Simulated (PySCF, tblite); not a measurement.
# C4H10GeOSi: geometry, infrared bands and NMR shifts

What infrared bands and NMR shifts should C4H10GeOSi (`[SiH3]O[C@H]1C=C[CH2][GeH2]1`) show?

Computed with tblite 0.8.0 and PySCF 2.14.0, with density-fitted response routines of our own, on a single molecule in the gas phase. Atoms are numbered from 0 throughout.

**1. The starting structure**

17 atoms, charge 0, multiplicity 1; geometry from: force field or distance geometry start.

Bonds of the start (Å): Si0–O1 1.74, O1–C2 1.35, C2–C3 1.48, C3–C4 1.27, C4–C5 1.45, C5–Ge6 1.95, Ge6–C2 1.96, Si0–H7 1.46, Si0–H8 1.48, Si0–H9 1.47, C2–H10 1.11, C3–H11 1.13, C4–H12 1.14, C5–H13 1.11, C5–H14 1.11, Ge6–H15 1.54, Ge6–H16 1.53.

**2. Optimising the geometry with GFN2-xTB**

The job: settings as JSON, then the geometry in Å.

```
{"job": {"kind": "relax", "xc": "GFN2-xTB", "basis": "xTB"}, "charge": 0, "multiplicity": 1}
Si     2.884200    -0.322800    -0.067500
O      1.326700    -1.072000     0.129000
C      0.366400    -0.144700    -0.061400
C     -0.602300    -0.447300    -1.142600
C     -1.802700    -0.050400    -0.999500
C     -2.211200     0.708000     0.169400
Ge    -0.874200     0.071000     1.435100
H      3.440100    -0.820000    -1.326800
H      3.817300    -0.747400     0.997600
H      2.739000     1.136000    -0.130500
H      0.781100     0.851700    -0.308300
H     -0.255300    -1.045600    -2.030500
H     -2.586200    -0.266700    -1.799200
H     -2.089200     1.806000     0.058400
H     -3.223400     0.454800     0.554300
H     -0.419700     1.153300     2.436000
H     -1.297700    -1.251800     2.076500
```

On the command line:

```sh
$ OMP_NUM_THREADS=1 python probes_run.py task.json out
```

The driver reads the jobs from task.json and runs them one after another.

The program printed:

```text
step      E/eV     max force
  0    -581.06258    5.031
  1    -581.43167    3.900
  2    -581.62641    0.970
  3    -581.68530    0.725
  4    -581.74511    0.826
  5    -581.79291    0.541
  6    -581.82463    0.443
  7    -581.84795    0.467
  8    -581.86519    0.356
  9    -581.87754    0.293
 10    -581.88814    0.305
 11    -581.90011    0.314
 12    -581.91374    0.302
 13    -581.92553    0.260
 14    -581.93270    0.195
 15    -581.93674    0.153
 16    -581.94052    0.155
 17    -581.94468    0.167
 18    -581.94879    0.187
 19    -581.95265    0.134
 20    -581.95616    0.180
 21    -581.95954    0.165
 22    -581.96290    0.158
 23    -581.96607    0.127
 24    -581.96896    0.149
 25    -581.97157    0.135
 26    -581.97386    0.148
 27    -581.97605    0.122
 28    -581.97808    0.096
 29    -581.97989    0.120
 30    -581.98167    0.126
 31    -581.98370    0.117
 32    -581.98621    0.136
 33    -581.98920    0.142
 34    -581.99215    0.134
 35    -581.99469    0.145
 36    -581.99720    0.115
 37    -582.00003    0.123
 38    -582.00298    0.129
 39    -582.00582    0.131
 40    -582.00852    0.107
 41    -582.01122    0.131
 42    -582.01396    0.136
 43    -582.01651    0.164
 44    -582.01878    0.140
 45    -582.02128    0.149
 46    -582.02444    0.171
 47    -582.02777    0.198
 48    -582.03096    0.155
 49    -582.03368    0.114
 50    -582.03561    0.123
 51    -582.03877    0.184
 52    -582.04304    0.188
 53    -582.04649    0.141
 54    -582.04838    0.127
 55    -582.05023    0.124
 56    -582.05308    0.159
 57    -582.05885    0.216
 58    -582.06589    0.234
 59    -582.07274    0.277
 60    -582.07168    0.394
 61    -582.08170    0.188
 62    -582.08585    0.165
 63    -582.09724    0.216
 64    -582.10015    0.144
 65    -582.10331    0.130
 66    -582.10822    0.185
 67    -582.11128    0.202
 68    -582.11528    0.145
 69    -582.11731    0.107
 70    -582.11882    0.096
 71    -582.12043    0.102
 72    -582.12319    0.089
 73    -582.12477    0.086
 74    -582.12584    0.059
 75    -582.12655    0.071
 76    -582.12729    0.080
 77    -582.12815    0.099
 78    -582.12918    0.074
 79    -582.13018    0.070
 80    -582.13095    0.055
 81    -582.13143    0.040
 82    -582.13166    0.031
 83    -582.13178    0.024
 84    -582.13189    0.023
 85    -582.13207    0.042
 86    -582.13231    0.058
 87    -582.13259    0.055
 88    -582.13284    0.035
 89    -582.13305    0.031
 90    -582.13323    0.032
 91    -582.13342    0.043
 92    -582.13363    0.038
 93    -582.13385    0.037
 94    -582.13407    0.037
 95    -582.13426    0.035
 96    -582.13440    0.029
 97    -582.13451    0.027
 98    -582.13462    0.022
 99    -582.13470    0.023
100    -582.13478    0.019
101    -582.13483    0.016
102    -582.13487    0.015
103    -582.13491    0.017
104    -582.13497    0.020
105    -582.13504    0.018
106    -582.13511    0.018
107    -582.13516    0.020
108    -582.13522    0.017
109    -582.13527    0.015
110    -582.13532    0.023
111    -582.13539    0.029
112    -582.13547    0.030
113    -582.13558    0.029
114    -582.13567    0.019
115    -582.13574    0.020
116    -582.13579    0.021
117    -582.13586    0.021
118    -582.13597    0.025
119    -582.13614    0.041
120    -582.13641    0.057
121    -582.13681    0.074
122    -582.13735    0.073
123    -582.13781    0.075
124    -582.13796    0.097
125    -582.13852    0.045
126    -582.13871    0.036
127    -582.13905    0.049
128    -582.13929    0.038
129    -582.13951    0.030
130    -582.13965    0.025
131    -582.13977    0.019
132    -582.13988    0.019
133    -582.13997    0.038
134    -582.14005    0.023
135    -582.14012    0.021
136    -582.14022    0.021
137    -582.14029    0.028
138    -582.14041    0.026
139    -582.14048    0.018
140    -582.14055    0.018
141    -582.14060    0.021
142    -582.14065    0.021
143    -582.14071    0.019
144    -582.14076    0.018
145    -582.14079    0.014
146    -582.14082    0.010
```

The steps of the relaxation: (not every step is listed)

| step | energy from step 0 (eV) | largest force (eV/Å) |
| --- | --- | --- |
| 0 | 0.0000 | 5.0314 |
| 1 | -0.3691 | 3.8996 |
| 2 | -0.5638 | 0.9701 |
| 3 | -0.6227 | 0.7254 |
| 4 | -0.6825 | 0.8256 |
| 5 | -0.7303 | 0.5406 |
| 6 | -0.7620 | 0.4429 |
| 7 | -0.7854 | 0.4666 |
| 8 | -0.8026 | 0.3561 |
| 21 | -0.8970 | 0.1647 |
| 34 | -0.9296 | 0.1338 |
| 47 | -0.9652 | 0.1975 |
| 60 | -1.0091 | 0.3943 |
| 73 | -1.0622 | 0.0860 |
| 86 | -1.0697 | 0.0580 |
| 99 | -1.0721 | 0.0230 |
| 112 | -1.0729 | 0.0295 |
| 125 | -1.0759 | 0.0451 |
| 138 | -1.0778 | 0.0260 |
| 141 | -1.0780 | 0.0212 |
| 142 | -1.0781 | 0.0214 |
| 143 | -1.0781 | 0.0190 |
| 144 | -1.0782 | 0.0179 |
| 145 | -1.0782 | 0.0139 |
| 146 | -1.0782 | 0.0099 |

Close pairs (by a distance rule), those that changed most:

| bond | before (Å) | after (Å) | change (Å) |
| --- | --- | --- | --- |
| Si0–O1 | 1.739 | 1.619 | -0.120 |
| O1–C2 | 1.348 | 1.417 | +0.068 |
| C4–H12 | 1.140 | 1.082 | -0.058 |
| C3–C4 | 1.272 | 1.323 | +0.051 |
| C4–C5 | 1.452 | 1.499 | +0.047 |
| C3–H11 | 1.125 | 1.081 | -0.045 |
| C2–Ge6 | 1.956 | 1.997 | +0.042 |
| C5–Ge6 | 1.948 | 1.985 | +0.037 |

The next job starts from the end point, and lists it.

**3. Vibrational analysis with GFN2-xTB**

The job: settings as JSON, then the geometry in Å.

```
{"job": {"kind": "ir", "xc": "GFN2-xTB", "basis": "xTB"}, "charge": 0, "multiplicity": 1}
Si     2.667321    -0.929229    -0.254483
O      1.316665    -0.433347     0.488154
C      0.472977     0.650629     0.141321
C     -0.274938     0.364396    -1.127000
C     -1.548022     0.006584    -1.077242
C     -2.277259    -0.067094     0.230045
Ge    -0.970372     0.684587     1.521675
H      2.406907    -1.442841    -1.603856
H      3.077439    -1.964051     0.680928
H      3.619969     0.181333    -0.370519
H      1.080685     1.555014     0.031376
H      0.279336     0.402919    -2.053778
H     -2.100436    -0.244035    -1.973409
H     -3.215279     0.487077     0.173074
H     -2.534683    -1.105069     0.449803
H     -1.365939     2.047708     2.035308
H     -0.641367    -0.182551     2.698694
```

The program printed:

```text
mode    cm-1     km/mol
  1      27.4      0.62
  2      45.6      1.08
  3     125.7      0.34
  4     139.7      0.47
  5     185.8      2.26
  6     250.2      4.15
  7     343.7     10.89
  8     406.3     25.72
  9     483.2      5.41
 10     508.4      0.86
 11     555.2     20.23
 12     585.1    165.92
 13     603.3    104.19
 14     624.6     80.13
 15     661.8      4.56
 16     709.8     29.48
 17     745.0    212.42
 18     765.2     39.28
 19     786.8     90.87
 20     806.5    169.81
 21     818.7    206.09
 22     831.1     72.14
 23     837.2    417.37
 24     907.9      2.12
 25     968.2      4.71
 26    1016.6     16.90
 27    1087.6     32.15
 28    1092.6    197.07
 29    1118.6     15.50
 30    1183.9      8.82
 31    1215.2      2.15
 32    1268.5     11.86
 33    1314.5      4.25
 34    1433.5      7.44
 35    1699.9     18.94
 36    1924.5    322.51
 37    2032.0    433.94
 38    2202.4    403.51
 39    2234.2    190.80
 40    2341.2    257.81
 41    2879.8     60.39
 42    2944.1     28.70
 43    2968.2     22.50
 44    3046.5     37.14
 45    3069.2     71.05
```

The strongest bands and the atoms that carry them (share of the mass-weighted mode):

| cm⁻¹ | km/mol | atoms |
| --- | --- | --- |
| 745 | 212.4 | H8 59 %, H9 25 %, H7 10 % |
| 819 | 206.1 | H15 44 %, H16 41 % |
| 837 | 417.4 | H9 34 %, H7 32 %, Si0 16 % |
| 1093 | 197.1 | O1 53 %, C2 31 % |
| 1924 | 322.5 | H15 85 %, H16 14 % |
| 2032 | 433.9 | H16 85 %, H15 13 % |
| 2202 | 403.5 | H9 54 %, H7 42 % |
| 2341 | 257.8 | H8 97 % |

**4. Nuclear shieldings: PBE0/pcSseg-1**

Settings changed since step 3:

```diff
@@ -1,2 +1,2 @@
-{"job": {"kind": "ir", "xc": "GFN2-xTB", "basis": "xTB"}, "charge": 0, "multiplicity": 1}
+{"job": {"kind": "nmr", "xc": "PBE0", "basis": "pcSseg-1"}, "charge": 0, "multiplicity": 1}
 Si     2.667321    -0.929229    -0.254483
```

With the program's defaults for keys left out, this is: GIAO PBE0/pcSseg-1 NMR shielding, non-relativistic, gas phase.

The program printed:

```text
coarse grid: 64448 points
cycle   1  E = -2599.0951867168  dE =  1.879e-01  |g| = 1.084e+00  |ddm| = 3.877e+00
cycle   2  E = -2598.9182325429  dE =  1.770e-01  |g| = 1.414e+00  |ddm| = 1.737e+00
cycle   3  E = -2599.2169602804  dE = -2.987e-01  |g| = 2.518e-01  |ddm| = 1.317e+00
cycle   4  E = -2599.2275272111  dE = -1.057e-02  |g| = 7.126e-02  |ddm| = 2.195e-01
cycle   5  E = -2599.2281715780  dE = -6.444e-04  |g| = 1.593e-02  |ddm| = 6.234e-02
cycle   6  E = -2599.2282234313  dE = -5.185e-05  |g| = 7.582e-03  |ddm| = 1.902e-02
cycle   7  E = -2599.2282368500  dE = -1.342e-05  |g| = 1.422e-03  |ddm| = 6.893e-03
cycle   8  E = -2599.2282373123  dE = -4.623e-07  |g| = 4.579e-04  |ddm| = 1.656e-03
final grid: 134728 points
cycle   9  E = -2599.2281918367  dE = -1.643e-09  |g| = 6.526e-04  |ddm| = 1.857e-03
cycle  10  E = -2599.2281916814  dE =  1.553e-07  |g| = 1.015e-03  |ddm| = 1.489e-03
cycle  11  E = -2599.2281919412  dE = -2.599e-07  |g| = 1.108e-04  |ddm| = 9.261e-04
cycle  12  E = -2599.2281919443  dE = -3.058e-09  |g| = 7.860e-06  |ddm| = 9.562e-05
cycle  13  E = -2599.2281919443  dE = -2.001e-11  |g| = 4.706e-06  |ddm| = 1.339e-05
converged SCF energy = -2599.2281919443

GIAO shielding tensors (ppm)
atom      isotropic    diamagn.    paramagn.     s11        s22        s33       span
  0 Si     390.969     880.727    -489.758    340.040    360.560    472.308    132.267
  1 O      299.769     398.758     -98.989    248.486    298.274    352.548    104.062
  2 C      112.639     245.947    -133.307     85.341    104.574    148.004     62.663
  3 C       47.066     257.451    -210.385    -64.248     62.512    142.935    207.183
  4 C       41.470     255.233    -213.764    -63.342     46.757    140.994    204.336
  5 C      169.892     252.106     -82.214    156.611    159.470    193.595     36.985
  6 Ge    1448.201    2753.415   -1305.214   1333.431   1450.606   1560.566    227.135
  7 H       26.738      30.000      -3.262     22.808     25.624     31.782      8.975
  8 H       27.008      29.610      -2.602     22.971     25.277     32.777      9.807
  9 H       26.850      29.434      -2.584     23.616     25.004     31.930      8.314
 10 H       27.049      31.491      -4.441     23.430     27.000     30.717      7.287
 11 H       25.154      32.900      -7.746     23.163     25.018     27.281      4.118
 12 H       25.222      30.951      -5.729     22.621     26.264     26.781      4.160
 13 H       29.930      28.989       0.941     24.649     27.240     37.901     13.253
 14 H       29.581      29.932      -0.351     25.047     26.574     37.122     12.075
 15 H       27.321      28.611      -1.290     20.899     21.717     39.348     18.449
 16 H       27.468      28.768      -1.301     21.044     22.385     38.974     17.930
```

Run time: 2.2 min. Hardware: 1 thread of Intel Xeon at 2.50GHz, shared host; peak memory 1 GiB.

Shifts follow as δ = σ(reference) − σ, with reference shieldings (ppm) from runs at the same level and on the same kind of geometry: 1H TMS 31.72, 13C TMS 186.9, 29Si TMS 349.2, 17O H2O 336.1, 73Ge GeMe4 1331. The references are single molecules in the gas phase, so shifts against H2O, NH3, PH3, H3PO4 or CFCl3 are not on the usual liquid scales and can be off by tens of ppm. Atoms listed in one row are averaged.

| atoms | environment | σ (ppm) | δ (ppm) |
| --- | --- | --- | --- |
| C4 | alkene CH | 41.5 | 145.5 |
| C3 | alkene CH | 47.1 | 139.9 |
| C2 | allylic sp3 CH bonded to Ge and O | 112.6 | 74.3 |
| C5 | allylic sp3 CH2 bonded to Ge | 169.9 | 17.0 |
| H11 | hydrogen on an alkene CH | 25.15 | 6.56 |
| H12 | hydrogen on an alkene CH | 25.22 | 6.49 |
| H7, H8, H9 | hydrogen on a silicon bonded to O | 26.87 | 4.85 |
| H10 | hydrogen on an allylic sp3 CH bonded to Ge and O | 27.05 | 4.67 |
| H15 | hydrogen on a germanium bonded to 2 C, in a 5-membered ring | 27.32 | 4.40 |
| H16 | hydrogen on a germanium bonded to 2 C, in a 5-membered ring | 27.47 | 4.25 |
| H14 | hydrogen on an allylic sp3 CH2 bonded to Ge | 29.58 | 2.14 |
| H13 | hydrogen on an allylic sp3 CH2 bonded to Ge | 29.93 | 1.79 |
| Si0 | silicon bonded to O, 3 H | 391.0 | -41.8 |
| O1 | oxygen bonded to C, Si | 299.8 | 36.3 |
| Ge6 | germanium bonded to 2 C, 2 H, in a 5-membered ring | 1448 | -117 |

Charges from the same density, by scheme (e):

| atoms | Mulliken | IAO | Hirshfeld | ESP fit |
| --- | --- | --- | --- | --- |
| Si0 | 0.71 | 0.87 | 0.37 | 0.60 |
| O1 | -0.62 | -0.65 | -0.23 | -0.40 |
| C2 | -0.17 | -0.14 | -0.03 | 0.16 |
| C3 | -0.09 | -0.19 | -0.07 | -0.37 |
| C4 | -0.14 | -0.12 | -0.04 | -0.03 |
| C5 | -0.44 | -0.51 | -0.15 | -0.12 |
| Ge6 | 0.53 | 0.63 | 0.34 | 0.20 |

Mayer bond orders: Si0–O1 0.98, O1–C2 0.79, C2–C3 0.96, C3–C4 1.90, C4–C5 1.01, C5–Ge6 0.94, Ge6–C2 0.84.

Ring of atoms C2, C3, C4, C5, Ge6: NICS(0) -2.4, NICS(1) -3.3, NICS(1)zz -1.9 ppm (means of both faces; NICS(1) differs between them: -4.5 and -2.0).

The fields below are evaluated on a grid from the run's orbitals.

Frontier orbitals at PBE0/pcSseg-1, with the share of their density that lies nearest to each atom:

| orbital | energy (eV) | lies on |
| --- | --- | --- |
| HOMO | -7.37 | O1 20 %; C3, C4 about 16 % each; C2 11 % |
| LUMO | -0.11 | C4 24 %; C3 17 %; O1 8 % |

ELF in a plane through or near 6 of the atoms.

Ten even steps from '0' (0.00) to '9' (1.00):
```
0000000000000000000000000000
0000000000000000000000000000
0000000000000001000000000000
0000000000000168741000000000
0000000000000299973000000000
0000000000000189973100000000
0000001002551053112200000000
0000023214885021422310000000
0000143117547232137732100000
0000121774876211485489930000
0000111752762110363399960000
0000058884100366698589940000
0000199998002588235213200000
0000199999001355798300000000
0000079994000003999810000000
0000014640000002999910000000
0000000000000000477300000000
0000000000000000000000000000
0000000000000000000000000000
0000000000000000000000000000
```
The map spans 12.2 Å across and 10.1 Å up, centred on the molecule. Atoms in the plane (x, y in Å): Si0 (-2.8, 0.1), O1 (-1.3, 0.6), C5 (2.2, -0.2), H7 (-2.9, -1.4), H12 (1.7, -2.3), H13 (3.2, -0.3).

On the surface of density 0.002 e/bohr³ the electrostatic potential runs from -1.10 V near O1 to 1.06 V near H9.

**5. Results**

```
                                                              quantity                                               value
                             strongest single infrared mode (GFN2-xTB)                               2032 cm⁻¹, 434 km/mol
                                          zero-point energy (GFN2-xTB)                                       74.0 kcal/mol
                                13C shifts against TMS (PBE0/pcSseg-1)                        145.5, 139.9, 74.3, 17.0 ppm
1H shifts against TMS (PBE0/pcSseg-1, means over atoms taken as alike)  6.56, 6.49, 4.85, 4.67, 4.40, 4.25, 2.14, 1.79 ppm
                               29Si shifts against TMS (PBE0/pcSseg-1)                                           -41.8 ppm
                                17O shifts against H2O (PBE0/pcSseg-1)                                            36.3 ppm
                             73Ge shifts against GeMe4 (PBE0/pcSseg-1)                                            -117 ppm
                                 surface potential, least and greatest                                  -1.10 V and 1.06 V
```

Over 146 steps the energy fell by 1.078 eV; of the close pairs, Si0–O1 changed most, 1.739 to 1.619 Å. No mode is imaginary among the 45: a minimum at this level. The strongest single mode, at 2032 cm⁻¹, moves mainly H16. Unscaled tight-binding wavenumbers are off by several per cent, some by more. Its intensities can rank the bands wrongly. At PBE0/pcSseg-1: The widest tensor belongs to Ge6: span 227 ppm, with a paramagnetic part of -1305 ppm. Spin-orbit coupling is left out, which matters for shieldings and couplings at and beside the heavy atoms.
